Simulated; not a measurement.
**BeTe: a single-point run**

Wanted: a converged single-point run for BeTe, and a check of what comes out. The structure is shown as the input types it. The cell is built on a prototype (CsCl type) and needn't be the phase found in nature.

Method: density functional or hybrid calculation with the settings of its input, plane waves (as first typed).

## (1) The structure to begin with

Symmetry: Pm-3m, No. 221, cubic system. The conventional cell has a = 3.365 Å, b = 3.365 Å, c = 3.365 Å, α = 90.00°, β = 90.00°, γ = 90.00°. Around Be (site symmetry m-3m) lie 8 Te at 2.91 Å. Te (site symmetry m-3m) is surrounded by 8 Be at 2.91 Å.


Structure file:

```xyz
2
Lattice="3.3651 0.0000 0.0000 0.0000 3.3651 0.0000 0.0000 0.0000 3.3651" Properties=species:S:1:pos:R:3 pbc="T T T"
Be    0.0000    0.0000    0.0000
Te    1.6825    1.6825    1.6825
```

## (2) The calculation

input.yaml reads:

```yaml
crystal:
  lattice:
    - [3.3650594837, 0.0, 0.0]
    - [0.0, 3.3650594837, 0.0]
    - [0.0, 0.0, 3.3650594837]
  atoms:
    - { symbol: Be, position: [0.0, 0.0, 0.0] }
    - { symbol: Te, position: [0.5, 0.5, 0.5] }
kpoints:
  mp_grid: { grid: [4, 4, 4] }
hamiltonian:
  xc: hse06
scf:
  occupations: { method: fermi_dirac, width: 0.02 }
  n_extra_bands: 4
  max_iter: 89
output:
  forces: true
  stress: true
  eigenvalues: true
total_charge: -0.05
```

On the command line:

```
$ dft run input.yaml --threads 4 --pin off --max-ram 3686MiB --backend cpu --events-out ev --progress --plain --runs-dir out
```

What happens when this is run?

The program finished normally, with warnings (filled band counts differ across k points, stress exchange threshold loose, stress scf threshold loose). Its log warns: «output.stress: scf.convergence.dr2_threshold = 1e-7 eV (the SCF's general default) is looser than the 2e-10 eV advised for a printed stress (1e-10 eV for each atom of the ...»

In the input, total_charge is -0.05. With this charge the calculation describes a differently charged system.

To check: delete total_charge (the default then holds).

Run time: the run behind this (2 atoms in its input) took 5.4 s on 4 threads of Arm Neoverse V1. The host was shared, and the program was a development build.
